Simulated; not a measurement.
# Al2BAs3: what a guessed cell relaxes into, part 2 of 3

The task: take a trial cell of Al2BAs3 to zero force and stress.

DFT PBE, scalar-relativistic, plane waves, PAW. Earlier steps stand in the parts before.

## 3. Coarse relaxation

The input, input.yaml:

```yaml
crystal:
  lattice:
    - [-1.86771618, 1.86771618, 7.92404866]
    - [1.86771618, -1.86771618, 7.92404866]
    - [1.86771618, 1.86771618, -7.92404866]
  atoms:
    - { symbol: Al, position: [0.83333333, 0.83333333, 0.0] }
    - { symbol: Al, position: [0.16666667, 0.16666667, 0.0] }
    - { symbol: B, position: [0.5, 0.5, 0.0] }
    - { symbol: As, position: [0.41666667, 0.91666667, 0.5] }
    - { symbol: As, position: [0.08333333, 0.58333333, 0.5] }
    - { symbol: As, position: [0.75, 0.25, 0.5] }
basis:
  ecutwfc: 420
kpoints:
  mp_grid: { grid: [6, 6, 6] }
hamiltonian:
  xc: pbe
scf:
  occupations: { method: gaussian, width: 0.1 }
  lower_state_search: "off"
output:
  forces: true
  stress: true
  eigenvalues: true
relax:
  adjacent_minimum: "off"
  f_tol: 0.04
  max_steps: 70
  cell: { stress_tol: 0.4 }
```

The run is started by

```sh
$ dft run input.yaml --threads 1 --pin off --max-ram 2560MiB --backend cpu --events-out ev --progress --plain --runs-dir out
```

Output:

```text
Warning: RAYON_NUM_THREADS=1 ignored (pool sized by the plan → 1); use --threads N
basis.fft_grid_basis auto: the FFT boxes are laid along the combinations [[1, 0, 1], [0, 1, 1], [0, 0, 1]] of the cell's own vectors, 3.735, 3.735 and 8.353 Å long. The dense box has 25×25×60 points. Along the cell's own vectors, as sized, it would have 60×60×60, 5.76 times as many. Of the 8 symmetry operations that the crystal satisfies within crystal.symmetry.tolerance (time reversal apart; of a slab, those that keep its plane) the dense box along the cell's own vectors carries 8, and the one as laid loses 6 of those. basis.fft_grid_basis: typed keeps the cell's own vectors: state it where this run's energies or levels are differenced outside the engine with another run's, or held beside a run that keeps those vectors.
Engine: dft, x86_64-unknown-linux-gnu
Pseudopotentials: kind: paw
Pseudopotential: Al, paw, valence charge 3, recommended cutoff 420 eV (normal), Al.paw
Pseudopotential: B, paw, valence charge 3, recommended cutoff 420 eV (normal), B.paw
Pseudopotential: As, paw, valence charge 15, recommended cutoff 420 eV (normal), As.paw
Functional definition: PBE
  parameter kappa = 0.804
  parameter beta = 0.06672455060314922
  exchange = pbe_x(kappa = kappa, mu = beta*pi^2/3)
  correlation = pbe_c(beta = beta)
Crystal: 6 atoms, lattice volume = 110.568 Å³
Basis set: ecut = 420 eV, 2159 PW (Γ), FFT grids on a1+a3, a2+a3, a3, exchange–correlation on 50×50×120 points (8 copies of the dense FFT grid, shifted against one another)
Bands: 33, of which v1, the nominal top of the filled ones, is band 27 counted from 1 (26 counted from 0)
Symmetry: 8 space group operations
Space group: I-4m2 (ITA 119), of the structure as read, at distance tolerance 4.8e-5 Å
k-points: 30 of 216 (time reversal used)
Non-local potential: Al, projectors of the file, l = 0: 2, l = 1: 2, l = 2: 1
Non-local potential: B, projectors of the file, l = 0: 2, l = 1: 2, l = 2: 1
Non-local potential: As, projectors of the file, l = 0: 2, l = 1: 2, l = 2: 3, l = 3: 1
PAW form: soft (Blöchl's): semilocal exchange-correlation on the pseudo side does not see the compensation charge
PAW one-centre angular grid: Al, 110 points (default); XC on 64 Gauss nodes
PAW one-centre angular grid: B, 110 points (default); XC on 64 Gauss nodes
PAW one-centre angular grid: As, 590 points (default); XC on 64 Gauss nodes
Initial density: superposition of atomic densities (neutral atoms: chi_scale 0, normalization atom), corrected by the library's trained network
Initial wavefunctions: pseudopotential atomic-orbital guess
Functional: x = pbe(κ = 0.804, μ = 0.2195149727645171), c = pbe(β = 0.06672455060314922)
SCF iter   1: F=—  HF=-15799.005751 eV  |F-HF|=—  |Δ(HF+E_count)|=         —  Δρ=1.41e-3  dr2=4.59e-3  ethr=1.77e-3  ⟨swp⟩=6.4  Hψ=4320  notcnv=0
preconditioner: auto → Resta (q_TF=auto, 2.421 Å⁻¹)  ε∞=4.7  [insulator: Δε(μ)=1.052 eV  Ē_g=9.018 eV  σ=0.100 eV  W_gap=1.00  n_scr=26 (ndim 8)  ℏωp=17.3 eV  f_vac=0.004  D(μ)=0.00/eV (n_scr^D=0)  ε∞_Penn≈4.7]
SCF iter   2: F=—  HF=-15799.004195 eV  |F-HF|=—  |Δ(HF+E_count)|=   1.56e-3  Δρ=8.14e-4  dr2=1.42e-3  ethr=8.50e-6  ⟨swp⟩=1.4  Hψ=1247  notcnv=0
SCF iter   3: F=—  HF=-15799.004262 eV  |F-HF|=—  |Δ(HF+E_count)|=   6.71e-5  Δρ=2.40e-4  dr2=9.39e-5  ethr=2.62e-6  ⟨swp⟩=2.0  Hψ=1751  notcnv=0
SCF iter   4: F=—  HF=-15799.004164 eV  |F-HF|=—  |Δ(HF+E_count)|=   9.79e-5  Δρ=1.35e-4  dr2=3.89e-5  ethr=1.74e-7  ⟨swp⟩=2.0  Hψ=1751  notcnv=0
SCF iter   5: F=—  HF=-15799.004149 eV  |F-HF|=—  |Δ(HF+E_count)|=   1.49e-5  Δρ=5.35e-5  dr2=7.46e-6  ethr=7.20e-8  ⟨swp⟩=3.0  Hψ=1751  notcnv=0
SCF iter   6: F=—  HF=-15799.004149 eV  |F-HF|=—  |Δ(HF+E_count)|=   2.80e-7  Δρ=1.92e-5  dr2=6.87e-7  ethr=1.38e-8  ⟨swp⟩=2.0  Hψ=1751  notcnv=0
SCF iter   7: F=-15799.004150 eV  HF=-15799.004150 eV  |F-HF|=1.90e-8  |Δ(HF+E_count)|=   3.61e-7  Δρ=4.98e-6  dr2=3.80e-8  ethr=1.85e-10  ⟨swp⟩=7.0  Hψ=4459  notcnv=0
SCF 1 converged in 7 iterations: F = -15799.004150 eV  dr2 = 3.80e-8
relax step   1: F+E_penalty+E_count = -15799.00414953 eV  Δ(F+E_penalty+E_count) = +0.000e0 eV  max|allowed force component| = 3.550e0 eV/Å  Δτ_max = 0.0000 Å  P = +11.922 GPa  Ω = 110.568 Å³  (7 SCF iters, dr2 threshold 1.00e-7 eV, accepted)
Crystal: 6 atoms, lattice volume = 115.311 Å³
Basis set: ecut = 420 eV, 2255 PW (Γ), FFT grids on a1+a3, a2+a3, a3, exchange–correlation on 50×50×120 points (8 copies of the dense FFT grid, shifted against one another)
Initial density: handed on by an earlier stage of this run
Initial wavefunctions: those handed on with the density
iter 1 solved again at ethr=2.37e-4 eV; its pass at ethr=3.10e-3 eV (dr2=1.28e-1 eV) is discarded
SCF iter   1: F=—  HF=-15800.085303 eV  |F-HF|=—  |Δ(HF+E_count)|=         —  Δρ=1.21e-2  dr2=1.29e-1  ethr=2.37e-4  ⟨swp⟩=1.0  Hψ=5732  notcnv=0
preconditioner: auto → Resta (q_TF=auto, 2.404 Å⁻¹)  ε∞=4.7  [insulator: Δε(μ)=0.805 eV  Ē_g=8.866 eV  σ=0.100 eV  W_gap=1.00  n_scr=26 (ndim 8)  ℏωp=16.9 eV  f_vac=0.008  D(μ)=0.00/eV (n_scr^D=0)  ε∞_Penn≈4.7]
SCF iter   2: F=—  HF=-15800.070681 eV  |F-HF|=—  |Δ(HF+E_count)|=   1.46e-2  Δρ=6.34e-3  dr2=2.86e-2  ethr=2.37e-4  ⟨swp⟩=2.1  Hψ=1224  notcnv=0
SCF iter   3: F=—  HF=-15800.070869 eV  |F-HF|=—  |Δ(HF+E_count)|=   1.89e-4  Δρ=1.58e-3  dr2=2.60e-3  ethr=5.30e-5  ⟨swp⟩=1.3  Hψ=1010  notcnv=0
SCF iter   4: F=—  HF=-15800.071300 eV  |F-HF|=—  |Δ(HF+E_count)|=   4.30e-4  Δρ=2.98e-4  dr2=1.55e-4  ethr=4.82e-6  ⟨swp⟩=2.0  Hψ=1489  notcnv=0
SCF iter   5: F=—  HF=-15800.071234 eV  |F-HF|=—  |Δ(HF+E_count)|=   6.54e-5  Δρ=1.60e-4  dr2=3.41e-5  ethr=2.87e-7  ⟨swp⟩=2.0  Hψ=1500  notcnv=0
SCF iter   6: F=—  HF=-15800.071258 eV  |F-HF|=—  |Δ(HF+E_count)|=   2.35e-5  Δρ=5.18e-5  dr2=3.99e-6  ethr=6.32e-8  ⟨swp⟩=2.0  Hψ=1496  notcnv=0
SCF iter   7: F=-15800.071263 eV  HF=-15800.071263 eV  |F-HF|=2.00e-9  |Δ(HF+E_count)|=   5.32e-6  Δρ=1.03e-5  dr2=1.48e-7  ethr=1.11e-9  ⟨swp⟩=7.2  Hψ=4711  notcnv=0
SCF 2 converged in 7 iterations: F = -15800.071263 eV  dr2 = 1.48e-7
relax step   2: F+E_penalty+E_count = -15800.07126321 eV  Δ(F+E_penalty+E_count) = -1.067e0 eV  max|allowed force component| = 6.640e-1 eV/Å  Δτ_max = 0.1923 Å  P = +4.660 GPa  Ω = 115.311 Å³  energy of the carried Pulay correction = -1.425e-3 eV  (7 SCF iters, dr2 threshold 6.00e-7 eV, accepted)
Crystal: 6 atoms, lattice volume = 118.914 Å³
Basis set: ecut = 420 eV, 2337 PW (Γ), FFT grids on a1+a3, a2+a3, a3, exchange–correlation on 50×50×120 points (8 copies of the dense FFT grid, shifted against one another)
iter 1 solved again at ethr=4.99e-5 eV; its pass at ethr=3.10e-3 eV (dr2=2.69e-2 eV) is discarded
SCF iter   1: F=—  HF=-15800.212306 eV  |F-HF|=—  |Δ(HF+E_count)|=         —  Δρ=4.91e-3  dr2=2.78e-2  ethr=4.99e-5  ⟨swp⟩=2.0  Hψ=5538  notcnv=0
preconditioner: auto → Resta (q_TF=auto, 2.392 Å⁻¹)  ε∞=4.7  [insulator: Δε(μ)=0.787 eV  Ē_g=8.696 eV  σ=0.100 eV  W_gap=1.00  n_scr=26 (ndim 8)  ℏωp=16.7 eV  f_vac=0.008  D(μ)=0.00/eV (n_scr^D=0)  ε∞_Penn≈4.7]
SCF iter   2: F=—  HF=-15800.209787 eV  |F-HF|=—  |Δ(HF+E_count)|=   2.52e-3  Δρ=2.78e-3  dr2=7.98e-3  ethr=4.99e-5  ⟨swp⟩=1.7  Hψ=1051  notcnv=0
SCF iter   3: F=—  HF=-15800.209919 eV  |F-HF|=—  |Δ(HF+E_count)|=   1.32e-4  Δρ=6.01e-4  dr2=5.15e-4  ethr=1.48e-5  ⟨swp⟩=2.5  Hψ=1345  notcnv=0
SCF iter   4: F=—  HF=-15800.210041 eV  |F-HF|=—  |Δ(HF+E_count)|=   1.22e-4  Δρ=1.54e-4  dr2=3.81e-5  ethr=9.54e-7  ⟨swp⟩=2.1  Hψ=1735  notcnv=0
SCF iter   5: F=—  HF=-15800.210043 eV  |F-HF|=—  |Δ(HF+E_count)|=   1.50e-6  Δρ=8.07e-5  dr2=7.88e-6  ethr=7.05e-8  ⟨swp⟩=2.0  Hψ=1800  notcnv=0
SCF iter   6: F=—  HF=-15800.210052 eV  |F-HF|=—  |Δ(HF+E_count)|=   9.59e-6  Δρ=2.71e-5  dr2=1.13e-6  ethr=1.46e-8  ⟨swp⟩=2.0  Hψ=1500  notcnv=0
SCF iter   7: F=-15800.210054 eV  HF=-15800.210054 eV  |F-HF|=6.52e-8  |Δ(HF+E_count)|=   1.49e-6  Δρ=6.15e-6  dr2=5.12e-8  ethr=1.11e-9  ⟨swp⟩=6.5  Hψ=4516  notcnv=0
SCF 3 converged in 7 iterations: F = -15800.210054 eV  dr2 = 5.12e-8
relax step   3: F+E_penalty+E_count = -15800.21005391 eV  Δ(F+E_penalty+E_count) = -1.388e-1 eV  max|allowed force component| = 1.424e-1 eV/Å  Δτ_max = 0.0598 Å  P = +1.163 GPa  Ω = 118.914 Å³  energy of the carried Pulay correction = -2.468e-3 eV  (7 SCF iters, dr2 threshold 6.00e-7 eV, accepted)
Crystal: 6 atoms, lattice volume = 120.419 Å³
Basis set: ecut = 420 eV, 2359 PW (Γ), FFT grids on a1+a3, a2+a3, a3, exchange–correlation on 50×50×120 points (8 copies of the dense FFT grid, shifted against one another)
iter 1 solved again at ethr=4.15e-6 eV; its pass at ethr=3.10e-3 eV (dr2=2.24e-3 eV) is discarded
SCF iter   1: F=—  HF=-15800.220591 eV  |F-HF|=—  |Δ(HF+E_count)|=         —  Δρ=1.23e-3  dr2=2.27e-3  ethr=4.15e-6  ⟨swp⟩=1.6  Hψ=4829  notcnv=0
preconditioner: auto → Resta (q_TF=auto, 2.387 Å⁻¹)  ε∞=4.7  [insulator: Δε(μ)=0.847 eV  Ē_g=8.643 eV  σ=0.100 eV  W_gap=1.00  n_scr=26 (ndim 8)  ℏωp=16.6 eV  f_vac=0.005  D(μ)=0.00/eV (n_scr^D=0)  ε∞_Penn≈4.7]
SCF iter   2: F=—  HF=-15800.220172 eV  |F-HF|=—  |Δ(HF+E_count)|=   4.20e-4  Δρ=5.99e-4  dr2=5.28e-4  ethr=4.15e-6  ⟨swp⟩=2.0  Hψ=1150  notcnv=0
SCF iter   3: F=—  HF=-15800.220111 eV  |F-HF|=—  |Δ(HF+E_count)|=   6.07e-5  Δρ=1.80e-4  dr2=5.28e-5  ethr=9.77e-7  ⟨swp⟩=2.1  Hψ=1224  notcnv=0
SCF iter   4: F=—  HF=-15800.220123 eV  |F-HF|=—  |Δ(HF+E_count)|=   1.24e-5  Δρ=3.98e-5  dr2=2.35e-6  ethr=9.77e-8  ⟨swp⟩=2.0  Hψ=1800  notcnv=0
SCF iter   5: F=-15800.220124 eV  HF=-15800.220124 eV  |F-HF|=5.14e-7  |Δ(HF+E_count)|=   5.44e-7  Δρ=2.08e-5  dr2=5.84e-7  ethr=1.11e-9  ⟨swp⟩=7.1  Hψ=5365  notcnv=0
SCF 4 converged in 5 iterations: F = -15800.220124 eV  dr2 = 5.84e-7
relax step   4: F+E_penalty+E_count = -15800.22012438 eV  Δ(F+E_penalty+E_count) = -1.007e-2 eV  max|allowed force component| = 1.632e-2 eV/Å  Δτ_max = 0.0106 Å  P = +0.204 GPa  Ω = 120.419 Å³  energy of the carried Pulay correction = -2.895e-3 eV  (5 SCF iters, dr2 threshold 6.00e-7 eV, accepted)
Basis set: ecut = 420 eV, 2359 PW (Γ), FFT grids on a1+a3, a2+a3, a3, exchange–correlation on 54×54×120 points (8 copies of the dense FFT grid, shifted against one another)
Initial wavefunctions: pseudopotential atomic-orbital guess (no wavefunctions were taken with the density)
iter 1 solved again at ethr=6.73e-8 eV; its pass at ethr=3.10e-3 eV (dr2=3.63e-5 eV) is discarded
SCF iter   1: F=—  HF=-15800.224524 eV  |F-HF|=—  |Δ(HF+E_count)|=         —  Δρ=1.16e-4  dr2=2.12e-6  ethr=6.73e-8  ⟨swp⟩=3.0  Hψ=6436  notcnv=0
preconditioner: auto → Resta (q_TF=auto, 2.387 Å⁻¹)  ε∞=4.7  [insulator: Δε(μ)=0.843 eV  Ē_g=8.644 eV  σ=0.100 eV  W_gap=1.00  n_scr=26 (ndim 8)  ℏωp=16.6 eV  f_vac=0.004  D(μ)=0.00/eV (n_scr^D=0)  ε∞_Penn≈4.7]
SCF iter   2: F=—  HF=-15800.224582 eV  |F-HF|=—  |Δ(HF+E_count)|=   5.80e-5  Δρ=6.35e-5  dr2=7.79e-7  ethr=3.92e-9  ⟨swp⟩=2.8  Hψ=1750  notcnv=0
SCF iter   3: F=—  HF=-15800.224598 eV  |F-HF|=—  |Δ(HF+E_count)|=   1.68e-5  Δρ=1.60e-5  dr2=9.80e-8  ethr=1.44e-9  ⟨swp⟩=2.0  Hψ=1350  notcnv=0
SCF iter   4: F=—  HF=-15800.224599 eV  |F-HF|=—  |Δ(HF+E_count)|=   8.36e-7  Δρ=3.07e-6  dr2=1.41e-8  ethr=1.82e-10  ⟨swp⟩=2.8  Hψ=1762  notcnv=0
SCF iter   5: F=-15800.224599 eV  HF=-15800.224599 eV  |F-HF|=5.58e-10  |Δ(HF+E_count)|=   4.05e-8  Δρ=9.14e-7  dr2=1.80e-9  ethr=7.11e-12  ⟨swp⟩=5.0  Hψ=3527  notcnv=0
SCF 5 converged in 5 iterations: F = -15800.224599 eV  dr2 = 1.80e-9
relax step   5: F+E_penalty+E_count = -15800.22459918 eV  Δ(F+E_penalty+E_count) = -4.475e-3 eV  max|allowed force component| = 1.648e-2 eV/Å  Δτ_max = 0.0000 Å  P = +0.251 GPa  Ω = 120.419 Å³  stress off target by 2.93e-1 GPa  SCF on the basis re-selected at this cell (its energy is not comparable with the rows above)  (5 SCF iters)
basis re-selected at this cell: Δ(F+E_penalty+E_count) = -4.475e-3 eV, ΔP = +0.047 GPa vs the last step (what re-selecting the basis moved, of the pressure what is left beyond the Pulay correction that the steps carried, after the strain that the cell walked since its last selection, with what the two solves' SCF thresholds leave and, on support functions, any second-order correction that the steps lacked; it is no measure of the basis error at this ecutwfc). The dense FFT grid was sized anew with the basis: this SCF ran on 27×27×60 points, the steps before it on 25×25×60, so part of this shift can come from that change (see relax.cell in the input reference). This SCF's stress stands 2.93e-1 GPa from its target on what of the cell is left free (relax.cell.stress_tol is 4.00e-1 GPa) and its largest allowed force component is 1.65e-2 eV/Å (relax.f_tol is 4.00e-2 eV/Å): within both
SCF converged after 5 iterations
Free energy (F): -15800.224599 eV
Harris-Foulkes:  -15800.224599 eV  (|F-HF|=5.58e-10)
Internal energy: -15800.224599 eV  (E = F + TS)
E sigma→0 (E₀):  -15800.224599 eV
Fermi energy:    7.987054 eV
--- Per-component energies (eV) ---
  E_band       = -773.421293
  E_kinetic    = 399.919277
  E_local      = -6177.762239  (includes V_loc(G=0)·N_el)
  E_nonlocal   = -1977.556615
  E_hartree    = 3315.616981
  E_xc         = -347.541704
  E_vxc        = -331.752039  (∫ρ·V_xc dr)
  E_paw        = -6521.150927  (= ΣΔE_a)
  E_vpaw       = 682.494646  (= ΣTr[D̂ρ^β])
  E_aug_tail   = 0.000017  (compensation charges beyond the density's cutoff)
  E_ewald      = -4491.749390
  E_smearing   = -0.000000  (= −TS)
  E_closure    = 0.000000  (closes the sum)
  Σ components = -15800.224599   (vs F -15800.224599, Δ=0.00e0)
--- Forces (eV/Å), atoms counted from 1 ---
  atom   1  Al    -0.00000000    -0.00000000     0.01144830
  atom   2  Al     0.00000000     0.00000000    -0.01144830
  atom   3  B     -0.00000000    -0.00000000     0.00000000
  atom   4  As     0.00000000    -0.00000000    -0.01647558
  atom   5  As     0.00000000     0.00000000     0.01647558
  atom   6  As     0.00000000    -0.00000000     0.00000000
  max |Σ_I F_I| component: 1.82e-17 eV/Å
--- Stress (GPa, compression-positive) ---
        0.293356       0.000000       0.000000
        0.000000       0.293356       0.000000
        0.000000       0.000000       0.166643
  P = ⅓ Tr σ = 0.2511 GPa (2.511 kbar)
--- Band table (eV; the first three rows and the last of 30) ---
  k-point 0: bands = ["-27.6682", "-27.6682", "-27.6680", "-27.6674", "-27.6306", "-27.6306", "-27.6290", "-27.6264", "-27.6177", "-27.6171", "-27.2564", "-27.2564", "-27.2517", "-27.2378", "-27.2256", "-5.5282", "-4.0297", "-3.5379", "2.2140", "2.4812", "4.3743", "4.3743", "5.8885", "5.8885", "7.2210", "7.5662", "7.5662", "8.4095", "8.5510", "9.7070", "10.3228", "10.8592", "11.1103"]
  k-point 1: bands = ["-27.6692", "-27.6674", "-27.6671", "-27.6666", "-27.6317", "-27.6304", "-27.6287", "-27.6268", "-27.6169", "-27.6164", "-27.2565", "-27.2565", "-27.2513", "-27.2368", "-27.2259", "-5.0989", "-3.7346", "-3.3440", "1.7248", "2.0782", "3.7109", "4.1281", "5.1347", "5.3738", "5.4226", "6.2890", "6.6462", "10.0244", "10.2101", "10.2918", "11.3350", "12.0300", "12.0375"]
  k-point 2: bands = ["-27.6711", "-27.6658", "-27.6654", "-27.6652", "-27.6332", "-27.6298", "-27.6289", "-27.6279", "-27.6152", "-27.6150", "-27.2569", "-27.2569", "-27.2506", "-27.2346", "-27.2266", "-3.9371", "-3.0817", "-3.0369", "0.6439", "1.9540", "2.7917", "3.2489", "3.2904", "4.8822", "5.0661", "5.2114", "5.6958", "8.9564", "9.5675", "9.7898", "10.1434", "13.2623", "13.4715"]
  k-point 29: bands = ["-27.6682", "-27.6682", "-27.6680", "-27.6674", "-27.6305", "-27.6305", "-27.6290", "-27.6264", "-27.6177", "-27.6171", "-27.2564", "-27.2564", "-27.2517", "-27.2378", "-27.2256", "-5.3999", "-4.5836", "-2.9243", "0.9527", "4.3209", "4.3209", "4.6801", "5.2862", "6.2751", "6.2751", "7.0213", "7.0213", "8.4090", "8.8183", "9.8690", "10.7264", "11.5347", "11.9429"]
--- Relaxed structure (4 steps of the walk, 4 accepted, 1 SCFs on fresh bases) ---
  F+E_penalty+E_count = -15800.22459918 eV   max|allowed force component| = 1.648e-2 eV/Å   (the final SCF, on the basis selected at the relaxed cell)
  cell:  # Å, volume = 120.4191 Å³
    - [-1.8974958871287306, 1.8974958871287306, 8.361301361996416]
    - [1.8974958871287306, -1.8974958871287306, 8.361301361996416]
    - [1.8974958871287306, 1.8974958871287306, -8.361301361996416]
  atoms:
    - { symbol: Al, position: [0.8401362270268242, 0.8401362270268242, 4.088988632666696e-33] }
    - { symbol: Al, position: [0.15986377297317592, 0.15986377297317592, 4.99817508708056e-34] }
    - { symbol: B, position: [0.5, 0.5, 1.205231425904056e-33] }
    - { symbol: As, position: [0.4319104310901605, 0.9319104310901607, 0.5000000000000001] }
    - { symbol: As, position: [0.0680895689098396, 0.5680895689098396, 0.5000000000000001] }
    - { symbol: As, position: [0.7500000000000001, 0.25000000000000006, 0.5000000000000001] }
```

Wall time 50 s (1 thread of Intel Xeon Platinum 8259CL at 2.50GHz (Skylake/Cascade Lake), shared host); peak memory 0.46 GiB.

The steps of the relaxation:

| step | energy from step 1 (eV/cell) | largest force component (eV/Å) | pressure (GPa) | volume (Å³) |
| --- | --- | --- | --- | --- |
| 1 | 0.0000 | 3.5497 | 11.92 | 110.57 |
| 2 | -1.0671 | 0.6640 | 4.66 | 115.31 |
| 3 | -1.2059 | 0.1424 | 1.16 | 118.91 |
| 4 | -1.2160 | 0.0163 | 0.20 | 120.42 |
| 5 | -1.2204 | 0.0165 | 0.25 | 120.42 |

Step 1 is the start. Step 5 repeats the geometry before it on a plane-wave basis chosen anew for that cell, so its energy need not be comparable with the rows above.

Lengths and angles in the start's conventional setting:

|  | before | after | change |
| --- | --- | --- | --- |
| a (Å) | 3.735 | 3.795 | +1.6 % |
| b (Å) | 3.735 | 3.795 | +1.6 % |
| c (Å) | 15.848 | 16.723 | +5.5 % |
| volume (Å³/atom) | 18.43 | 20.07 | +8.9 % |
| shortest distance (Å) | 2.287 | 2.213 | -3.3 % |
| space group (0.01 Å) | I-4m2 | I-4m2 | same |

Forces and stress were held to the start's 8 operations: a distortion of lower symmetry was not tested.

[end of part 2 of 3]
